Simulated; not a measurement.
**Sn2Ge62 defect cell: relaxing cell and atoms**

The task, for Sn2Ge62 defect cell: 3 runs in a chain (relaxing cell and atoms).

Program: an electronic-structure code. Level of theory: DFT PBEsol, scalar-relativistic, plane waves, PAW, and further levels as typed in the inputs. These are calculated values, not measurements.

## 1. Starting point

The structure is triclinic, space group P1 (No. 1). Conventional cell: a = 11.353 Å, b = 11.353 Å, c = 11.353 Å, α = 90.00°, β = 90.00°, γ = 90.00°. Sn (site symmetry 1) has 4 Ge at 2.44 to 2.47 Å as nearest neighbours. Around Sn (site symmetry 1) lie 4 Ge at 2.45 to 2.47 Å. Around Ge (site symmetry 1) lie 4 Ge at 2.45 to 2.47 Å. Around Ge (site symmetry 1) lie 4 Ge at 2.44 to 2.47 Å. Ge (site symmetry 1) has 4 Ge at 2.46 to 2.48 Å as nearest neighbours. Ge (site symmetry 1) is surrounded by 4 Ge at 2.44 to 2.48 Å. Ge (site symmetry 1) is surrounded by 4 Ge at 2.45 to 2.46 Å. Only part of the 64 independent sites is listed.

Structure file:

```cif
data_structure
_symmetry_space_group_name_H-M 'P1'
_symmetry_Int_Tables_number 1
_cell_length_a 11.3535
_cell_length_b 11.3535
_cell_length_c 11.3535
_cell_angle_alpha 90.000
_cell_angle_beta 90.000
_cell_angle_gamma 90.000
_cell_volume 1463.48
loop_
_atom_site_label
_atom_site_type_symbol
_atom_site_symmetry_multiplicity
_atom_site_Wyckoff_symbol
_atom_site_fract_x
_atom_site_fract_y
_atom_site_fract_z
_atom_site_occupancy
Sn1 Sn 1 a 0.00039 0.74971 0.25214 1
Sn2 Sn 1 a 0.99978 0.00010 0.50139 1
Ge1 Ge 1 a 0.99920 0.99948 0.00017 1
Ge2 Ge 1 a 0.99971 0.24895 0.24982 1
Ge3 Ge 1 a 0.24968 0.00053 0.24853 1
Ge4 Ge 1 a 0.24938 0.25101 0.00164 1
Ge5 Ge 1 a 0.12367 0.12557 0.12414 1
Ge6 Ge 1 a 0.12425 0.37423 0.37463 1
Ge7 Ge 1 a 0.37588 0.12563 0.37505 1
Ge8 Ge 1 a 0.37468 0.37500 0.12491 1
Ge9 Ge 1 a 0.00070 0.24944 0.74999 1
Ge10 Ge 1 a 0.24991 0.99995 0.75022 1
Ge11 Ge 1 a 0.25017 0.25118 0.49992 1
Ge12 Ge 1 a 0.12638 0.12473 0.62458 1
Ge13 Ge 1 a 0.12509 0.37531 0.87524 1
Ge14 Ge 1 a 0.37614 0.12600 0.87544 1
Ge15 Ge 1 a 0.37470 0.37491 0.62624 1
Ge16 Ge 1 a 0.00019 0.49885 0.99939 1
Ge17 Ge 1 a 0.24949 0.50101 0.24991 1
Ge18 Ge 1 a 0.25199 0.75058 0.00011 1
Ge19 Ge 1 a 0.12462 0.62586 0.12479 1
Ge20 Ge 1 a 0.12427 0.87550 0.37501 1
Ge21 Ge 1 a 0.37605 0.62494 0.37248 1
Ge22 Ge 1 a 0.37570 0.87335 0.12636 1
Ge23 Ge 1 a 0.00160 0.49962 0.49897 1
Ge24 Ge 1 a 0.99877 0.75077 0.74982 1
Ge25 Ge 1 a 0.24947 0.49979 0.75184 1
Ge26 Ge 1 a 0.25031 0.75066 0.50068 1
Ge27 Ge 1 a 0.12590 0.62593 0.62437 1
Ge28 Ge 1 a 0.12481 0.87433 0.87437 1
Ge29 Ge 1 a 0.37601 0.62456 0.87493 1
Ge30 Ge 1 a 0.37439 0.87448 0.62569 1
Ge31 Ge 1 a 0.49961 0.99958 0.00043 1
Ge32 Ge 1 a 0.50044 0.25070 0.25015 1
Ge33 Ge 1 a 0.74846 0.00056 0.25044 1
Ge34 Ge 1 a 0.75090 0.24925 0.00222 1
Ge35 Ge 1 a 0.62391 0.12564 0.12504 1
Ge36 Ge 1 a 0.62457 0.37572 0.37475 1
Ge37 Ge 1 a 0.87294 0.12397 0.37540 1
Ge38 Ge 1 a 0.87697 0.37370 0.12499 1
Ge39 Ge 1 a 0.50128 0.00053 0.49967 1
Ge40 Ge 1 a 0.49875 0.24843 0.74934 1
Ge41 Ge 1 a 0.74968 0.99802 0.74851 1
Ge42 Ge 1 a 0.75027 0.24964 0.49934 1
Ge43 Ge 1 a 0.62464 0.12428 0.62582 1
Ge44 Ge 1 a 0.62644 0.37683 0.87563 1
Ge45 Ge 1 a 0.87566 0.12629 0.87653 1
Ge46 Ge 1 a 0.87629 0.37607 0.62444 1
Ge47 Ge 1 a 0.49859 0.50077 0.99992 1
Ge48 Ge 1 a 0.49995 0.74922 0.24885 1
Ge49 Ge 1 a 0.75124 0.50041 0.24906 1
Ge50 Ge 1 a 0.75034 0.75027 0.00046 1
Ge51 Ge 1 a 0.62697 0.62497 0.12387 1
Ge52 Ge 1 a 0.62503 0.87443 0.37548 1
Ge53 Ge 1 a 0.87519 0.62531 0.37450 1
Ge54 Ge 1 a 0.87536 0.87455 0.12546 1
Ge55 Ge 1 a 0.49973 0.49901 0.50044 1
Ge56 Ge 1 a 0.49938 0.75127 0.75039 1
Ge57 Ge 1 a 0.75041 0.50009 0.74995 1
Ge58 Ge 1 a 0.74790 0.75108 0.49928 1
Ge59 Ge 1 a 0.62584 0.62444 0.62487 1
Ge60 Ge 1 a 0.62480 0.87409 0.87485 1
Ge61 Ge 1 a 0.87542 0.62464 0.87389 1
Ge62 Ge 1 a 0.87450 0.87522 0.62601 1
```

## 2. Relaxing cell and atoms: Sn2Ge62 defect cell, no spin

input.yaml reads:

```yaml
crystal:
  lattice:
    - [11.35347024, 0.0, 0.0]
    - [0.0, 11.35347024, 0.0]
    - [0.0, 0.0, 11.35347024]
  atoms:
    - { symbol: Sn, position: [0.0003886279, 0.7497085736, 0.252140994] }
    - { symbol: Sn, position: [-0.0002220397, 9.6543e-05, 0.5013938303] }
    - { symbol: Ge, position: [-0.000800841, -0.0005211065, 0.0001652387] }
    - { symbol: Ge, position: [-0.0002905455, 0.2489494273, 0.2498195472] }
    - { symbol: Ge, position: [0.2496839478, 0.0005315305, 0.2485336743] }
    - { symbol: Ge, position: [0.2493832907, 0.2510141313, 0.0016359148] }
    - { symbol: Ge, position: [0.1236689712, 0.1255679739, 0.1241362924] }
    - { symbol: Ge, position: [0.124245294, 0.3742320593, 0.3746278601] }
    - { symbol: Ge, position: [0.3758776522, 0.1256274921, 0.3750520935] }
    - { symbol: Ge, position: [0.3746800001, 0.3750028968, 0.1249066977] }
    - { symbol: Ge, position: [0.0006985118, 0.2494437193, 0.7499945436] }
    - { symbol: Ge, position: [0.2499109809, -4.60724e-05, 0.7502195079] }
    - { symbol: Ge, position: [0.2501740966, 0.2511757186, 0.499923481] }
    - { symbol: Ge, position: [0.1263753789, 0.1247306083, 0.6245792199] }
    - { symbol: Ge, position: [0.125088729, 0.3753130659, 0.8752374714] }
    - { symbol: Ge, position: [0.3761379458, 0.1260035196, 0.8754354972] }
    - { symbol: Ge, position: [0.3747037591, 0.3749113801, 0.626244904] }
    - { symbol: Ge, position: [0.000194878, 0.4988454868, -0.0006073608] }
    - { symbol: Ge, position: [0.2494913333, 0.5010148481, 0.2499056113] }
    - { symbol: Ge, position: [0.2519906749, 0.7505783425, 0.0001099284] }
    - { symbol: Ge, position: [0.1246162372, 0.6258562838, 0.1247879845] }
    - { symbol: Ge, position: [0.124274122, 0.8755004045, 0.3750112374] }
    - { symbol: Ge, position: [0.3760473104, 0.6249351799, 0.3724812212] }
    - { symbol: Ge, position: [0.3756952644, 0.8733461084, 0.1263553179] }
    - { symbol: Ge, position: [0.0016042361, 0.4996238759, 0.4989741446] }
    - { symbol: Ge, position: [-0.001230526, 0.7507686237, 0.7498219767] }
    - { symbol: Ge, position: [0.2494729718, 0.4997855989, 0.7518395386] }
    - { symbol: Ge, position: [0.2503055624, 0.7506568273, 0.5006842909] }
    - { symbol: Ge, position: [0.1258970131, 0.6259348256, 0.6243742297] }
    - { symbol: Ge, position: [0.1248104652, 0.8743299315, 0.874373616] }
    - { symbol: Ge, position: [0.3760054263, 0.6245580598, 0.8749302844] }
    - { symbol: Ge, position: [0.3743897669, 0.874477338, 0.6256942705] }
    - { symbol: Ge, position: [0.4996076706, -0.0004246457, 0.0004347197] }
    - { symbol: Ge, position: [0.5004408232, 0.2506979563, 0.2501504073] }
    - { symbol: Ge, position: [0.7484553261, 0.0005551576, 0.2504389224] }
    - { symbol: Ge, position: [0.7508967634, 0.2492544406, 0.002220297] }
    - { symbol: Ge, position: [0.6239145291, 0.1256402917, 0.1250404768] }
    - { symbol: Ge, position: [0.6245709394, 0.3757188396, 0.3747521197] }
    - { symbol: Ge, position: [0.8729428124, 0.1239718752, 0.3754030997] }
    - { symbol: Ge, position: [0.8769711732, 0.3736953247, 0.1249850748] }
    - { symbol: Ge, position: [0.5012777887, 0.0005345241, 0.4996691577] }
    - { symbol: Ge, position: [0.498747586, 0.2484311834, 0.7493412536] }
    - { symbol: Ge, position: [0.7496755093, -0.0019809962, 0.7485082314] }
    - { symbol: Ge, position: [0.7502674499, 0.2496397645, 0.4993351543] }
    - { symbol: Ge, position: [0.624641062, 0.1242842499, 0.6258169451] }
    - { symbol: Ge, position: [0.6264444518, 0.3768264156, 0.8756251814] }
    - { symbol: Ge, position: [0.875658083, 0.1262886769, 0.8765312048] }
    - { symbol: Ge, position: [0.8762905348, 0.3760677646, 0.6244410057] }
    - { symbol: Ge, position: [0.4985910048, 0.5007725856, -8.26465e-05] }
    - { symbol: Ge, position: [0.4999509656, 0.7492166089, 0.2488541376] }
    - { symbol: Ge, position: [0.7512350115, 0.5004096554, 0.2490619321] }
    - { symbol: Ge, position: [0.7503438778, 0.750269169, 0.0004596388] }
    - { symbol: Ge, position: [0.6269670381, 0.6249694348, 0.1238729233] }
    - { symbol: Ge, position: [0.6250321863, 0.8744306969, 0.375483172] }
    - { symbol: Ge, position: [0.8751854433, 0.6253051946, 0.3745005482] }
    - { symbol: Ge, position: [0.8753643633, 0.8745505726, 0.1254555958] }
    - { symbol: Ge, position: [0.4997348783, 0.4990149211, 0.5004390936] }
    - { symbol: Ge, position: [0.499378081, 0.7512717531, 0.7503901505] }
    - { symbol: Ge, position: [0.7504119491, 0.5000892633, 0.7499477235] }
    - { symbol: Ge, position: [0.7478978253, 0.7510764731, 0.4992831161] }
    - { symbol: Ge, position: [0.6258422639, 0.6244376076, 0.624873936] }
    - { symbol: Ge, position: [0.6248025363, 0.8740853059, 0.8748487607] }
    - { symbol: Ge, position: [0.87541956, 0.6246351968, 0.8738866106] }
    - { symbol: Ge, position: [0.8744951186, 0.8752200361, 0.6260104418] }
scf:
  occupations: { method: gaussian, width: 0.05 }
output:
  forces: true
  stress: false
  eigenvalues: true
hamiltonian:
  xc: pbesol
relax:
  f_tol: 0.01
  max_steps: 80
  cell: { stress_tol: 0.03, fix: [a, b, angles] }
kpoints:
  mp_grid: { grid: [2, 2, 2] }
```

Started as:

```console
dft run input.yaml --threads 8 --pin off --max-ram 16384MiB --backend cpu --events-out ev --progress --plain --runs-dir out
```

Standard output:

```text
Warning: RAYON_NUM_THREADS=8 ignored (pool sized by the plan → 8); use --threads N
Engine: dft, x86_64-unknown-linux-gnu
Pseudopotentials: kind: paw
Pseudopotential: Sn, paw, valence charge 14, recommended cutoff 420 eV (normal), Sn.paw
Pseudopotential: Ge, paw, valence charge 14, recommended cutoff 420 eV (normal), Ge.paw
Functional definition: PBEsol
  exchange = pbesol_x
  correlation = pbesol_c
Crystal: 64 atoms, lattice volume = 1463.477 Å³
Basis set: ecut = 420 eV, 28425 PW (Γ), exchange–correlation on 160×160×160 points (8 copies of the dense FFT grid, shifted against one another)
Bands: 538, of which v1, the nominal top of the filled ones, is band 448 counted from 1 (447 counted from 0)
Symmetry: 1 space group operations
Space group: P1 (ITA 1), of the structure as read, at distance tolerance 1.1e-4 Å
k-points: 8
Non-local potential: Sn, projectors of the file, l = 0: 2, l = 1: 2, l = 2: 2, l = 3: 2
Non-local potential: Ge, projectors of the file, l = 0: 2, l = 1: 2, l = 2: 3, l = 3: 1
PAW form: soft (Blöchl's): semilocal exchange-correlation on the pseudo side does not see the compensation charge
PAW frozen core: Sn, regenerated for the run's functional, and the local potential with it (the file was generated under x = pbe(κ = 0.804, μ = 0.2195149727645171), c = pbe(β = 0.06672455060314922))
PAW frozen core: Ge, regenerated for the run's functional, and the local potential with it (the file was generated under x = pbe(κ = 0.804, μ = 0.2195149727645171), c = pbe(β = 0.06672455060314922))
PAW one-centre angular grid: Sn, 590 points (default); XC on 64 Gauss nodes
PAW one-centre angular grid: Ge, 590 points (default); XC on 64 Gauss nodes
Initial density: superposition of atomic densities (neutral atoms: chi_scale 0, normalization atom), corrected by the library's trained network
Initial wavefunctions: pseudopotential atomic-orbital guess
Functional: x = pbesol(κ = 0.804, μ = 0.12345679012345678), c = pbesol(β = 0.046)
SCF iter   1: F=—  HF=-275614.534448 eV  |F-HF|=—  |Δ(HF+E_count)|=         —  Δρ=2.49e-3  dr2=1.07e-1  ethr=1.77e-3  ⟨swp⟩=6.0  Hψ=15305  notcnv=0  defer=2
preconditioner: auto → LDOS  [metal: Δε(μ)=0.017 eV  Ē_g=22.252 eV  σ=0.050 eV  W_gap=0.19  n_scr=388 (ndim 8)  ℏωp=29.1 eV  f_vac=0.073  D(μ)=10.99/eV (n_scr^D=32)  β→1.0]
SCF iter   2: F=—  HF=-275614.481717 eV  |F-HF|=—  |Δ(HF+E_count)|=   5.27e-2  Δρ=6.20e-4  dr2=1.51e-2  ethr=1.20e-5  ⟨swp⟩=2.9  Hψ=8515  notcnv=0  defer=652
SCF iter   3: F=—  HF=-275614.479726 eV  |F-HF|=—  |Δ(HF+E_count)|=   1.99e-3  Δρ=5.04e-4  dr2=1.00e-2  ethr=1.69e-6  ⟨swp⟩=2.0  Hψ=7233  notcnv=0  defer=652
SCF iter   4: F=—  HF=-275614.476804 eV  |F-HF|=—  |Δ(HF+E_count)|=   2.92e-3  Δρ=1.79e-4  dr2=9.10e-4  ethr=1.12e-6  ⟨swp⟩=3.0  Hψ=7340  notcnv=0  defer=652
SCF iter   5: F=—  HF=-275614.476434 eV  |F-HF|=—  |Δ(HF+E_count)|=   3.69e-4  Δρ=3.77e-5  dr2=1.03e-4  ethr=1.02e-7  ⟨swp⟩=2.0  Hψ=7231  notcnv=0  defer=652
SCF iter   6: F=—  HF=-275614.476400 eV  |F-HF|=—  |Δ(HF+E_count)|=   3.43e-5  Δρ=4.73e-6  dr2=1.12e-6  ethr=1.15e-8  ⟨swp⟩=2.0  Hψ=4728  notcnv=0  defer=652
SCF iter   7: F=—  HF=-275614.476425 eV  |F-HF|=—  |Δ(HF+E_count)|=   2.48e-5  Δρ=1.59e-6  dr2=6.63e-8  ethr=1.12e-11  ⟨swp⟩=9.9  Hψ=23616  notcnv=0
SCF iter   8: F=-275614.476425 eV  HF=-275614.476425 eV  |F-HF|=1.75e-10  |Δ(HF+E_count)|=   2.33e-9  Δρ=6.05e-7  dr2=4.70e-9  ethr=7.40e-12  ⟨swp⟩=2.0  Hψ=12511  notcnv=0
SCF 1 converged in 8 iterations: F = -275614.476425 eV  dr2 = 4.70e-9
relax step   1: F+E_penalty+E_count = -275614.47642484 eV  Δ(F+E_penalty+E_count) = +0.000e0 eV  max|allowed force component| = 1.995e0 eV/Å  Δτ_max = 0.0000 Å  P = +1.329 GPa  Ω = 1463.477 Å³  fix = [a, b, alpha, beta, gamma]  reactions: a +1.332, b +1.324 GPa; alpha +0.082, beta +0.002, gamma -0.073 GPa/rad  (8 SCF iters, dr2 threshold 1.00e-7 eV, accepted)
[... 13 lines left out ...]
[... 121 lines left out ...]
    - { symbol: Ge, position: [0.25186383551461644, 0.25200896147425067, 0.5000723086182653] }
    - { symbol: Ge, position: [0.13171616777878398, 0.13223487405496215, 0.6323136109962225] }
    - { symbol: Ge, position: [0.12529913605436158, 0.3750158702771015, 0.8750402840395032] }
    - { symbol: Ge, position: [0.37603591663504393, 0.125082216179997, 0.875999197921251] }
    - { symbol: Ge, position: [0.3759770595532213, 0.37589358167780557, 0.625031566849942] }
    - { symbol: Ge, position: [0.000287396265988767, 0.4981400986734901, -0.0018284842958257617] }
    - { symbol: Ge, position: [0.2518485658769562, 0.49803206137763567, 0.2500078848445164] }
    - { symbol: Ge, position: [0.25201124575620154, 0.749941379845071, -0.0020410476143182077] }
    - { symbol: Ge, position: [0.13171589609550285, 0.6177944840821101, 0.11774205914687147] }
    - { symbol: Ge, position: [0.13911381804726355, 0.8750147364964178, 0.3750442950368626] }
    - { symbol: Ge, position: [0.37624153836889157, 0.6239936293551674, 0.3748848785610457] }
    - { symbol: Ge, position: [0.3763188319616872, 0.8748026609742414, 0.12400522971026177] }
    - { symbol: Ge, position: [-0.00013594257051368456, 0.4980487370874156, 0.5020700267706717] }
    - { symbol: Ge, position: [-0.00011949794851713292, 0.7479795594285111, 0.7520002402741262] }
    - { symbol: Ge, position: [0.25013849648503456, 0.5000925578227505, 0.7499148023162767] }
    - { symbol: Ge, position: [0.25438033629241774, 0.7479660368694995, 0.5021958183154354] }
    - { symbol: Ge, position: [0.12480884914705288, 0.625035190595402, 0.625038184060984] }
    - { symbol: Ge, position: [0.12471450200665117, 0.8750133383077099, 0.8750409530021918] }
    - { symbol: Ge, position: [0.37603745817078055, 0.6249457518608715, 0.8740926694019266] }
    - { symbol: Ge, position: [0.3763174152780506, 0.8752289744606565, 0.6261073537888702] }
    - { symbol: Ge, position: [0.5000030704894929, 4.236733992318679e-5, -0.00012747184301765293] }
    - { symbol: Ge, position: [0.5000113093161762, 0.2502136741831246, 0.2500561300959687] }
    - { symbol: Ge, position: [0.745759893959198, 0.002077107587009704, 0.2478444268492334] }
    - { symbol: Ge, position: [0.7500640241734408, 0.25029195912398605, -0.00013386643135376473] }
    - { symbol: Ge, position: [0.6229477147130136, 0.12625965219476654, 0.12381502050422534] }
    - { symbol: Ge, position: [0.6233426857619258, 0.37501610986941925, 0.37504011433604517] }
    - { symbol: Ge, position: [0.8685647182818912, 0.13141962175993238, 0.36809856047285505] }
    - { symbol: Ge, position: [0.8752022618000976, 0.3760646006153259, 0.12417107395980587] }
    - { symbol: Ge, position: [0.5000921339137909, 6.66985614704976e-5, 0.5000607562071149] }
    - { symbol: Ge, position: [0.5001563620522982, 0.24998206458457717, 0.7499844981260779] }
    - { symbol: Ge, position: [0.7481122032617966, -4.787912790956659e-5, 0.7518323226450226] }
    - { symbol: Ge, position: [0.7482757321744025, 0.25168690970878027, 0.49987694913737424] }
    - { symbol: Ge, position: [0.6250393958650695, 0.12485116108115099, 0.6248240979194609] }
    - { symbol: Ge, position: [0.6250023447445963, 0.37501435049811854, 0.8750383187202349] }
    - { symbol: Ge, position: [0.8751522368316482, 0.1259640976045561, 0.8741005629125325] }
    - { symbol: Ge, position: [0.8752008817186767, 0.37395968834142485, 0.6259446743155859] }
    - { symbol: Ge, position: [0.5001480625565503, 0.5000295972429932, 0.00010062389912931686] }
    - { symbol: Ge, position: [0.5001002344336581, 0.7499514617501288, 0.25003157305342505] }
    - { symbol: Ge, position: [0.7482599383541849, 0.49835966894004524, 0.2502012217602457] }
    - { symbol: Ge, position: [0.7481286839364744, 0.7500923492633862, -0.0017423707177406885] }
    - { symbol: Ge, position: [0.6250323762712557, 0.6251848538272348, 0.12523576987303828] }
    - { symbol: Ge, position: [0.6247403456524441, 0.8750141727504077, 0.37504505130563015] }
    - { symbol: Ge, position: [0.8685650224190783, 0.6186017072186191, 0.381987510043896] }
    - { symbol: Ge, position: [0.8685428430734298, 0.8818189137324773, 0.11848742937121724] }
    - { symbol: Ge, position: [0.49999806645345984, 0.4997965851861119, 0.5000322932377107] }
    - { symbol: Ge, position: [0.5000117231101169, 0.749972267456457, 0.7502127740894569] }
    - { symbol: Ge, position: [0.7500520508982804, 0.4997549036935389, 0.7502163505281767] }
    - { symbol: Ge, position: [0.7457773412421654, 0.7479619074177208, 0.5022396165773297] }
    - { symbol: Ge, position: [0.622945373108177, 0.6237716886872988, 0.6262428716468306] }
    - { symbol: Ge, position: [0.6232238983957097, 0.8750113487134971, 0.8750424882696811] }
    - { symbol: Ge, position: [0.8751516569006753, 0.6240616575391602, 0.8759906296590338] }
    - { symbol: Ge, position: [0.8685366813404017, 0.8682086853976815, 0.6316287242707644] }
```

It took 4.2 min on 8 threads of AMD EPYC 9R45 (Zen 5), shared host; peak memory 12 GiB.

Step by step:

| step | energy from step 1 (eV/cell) | largest force component (eV/Å) | pressure (GPa) | volume (Å³) |
| --- | --- | --- | --- | --- |
| 1 | 0.0000 | 1.9948 | 1.33 | 1463.48 |
| 2 | -0.8501 | 0.2669 | 0.22 | 1482.00 |
| 3 | -0.9190 | 0.0300 | 0.43 | 1477.51 |
| 4 | -0.9207 | 0.0112 | 0.39 | 1478.43 |
| 5 | -0.9207 | 0.0011 | 0.39 | 1478.41 |
| 6 | -0.9229 | 0.0011 | 0.39 | 1478.41 |

Step 1 is the start. Step 6 repeats the geometry before it on a plane-wave basis chosen anew for that cell, so its energy need not be comparable with the rows above.

|  | before | after | change |
| --- | --- | --- | --- |
| a (Å) | 11.353 | 11.353 | 0.0 % |
| b (Å) | 11.353 | 11.353 | 0.0 % |
| c (Å) | 11.353 | 11.469 | +1.0 % |
| volume (Å³/atom) | 22.87 | 23.10 | +1.0 % |
| shortest distance (Å) | 2.425 | 2.433 | +0.3 % |
| space group (0.01 Å) | P1 | P2 | changed |

[end of part 1 of 3]
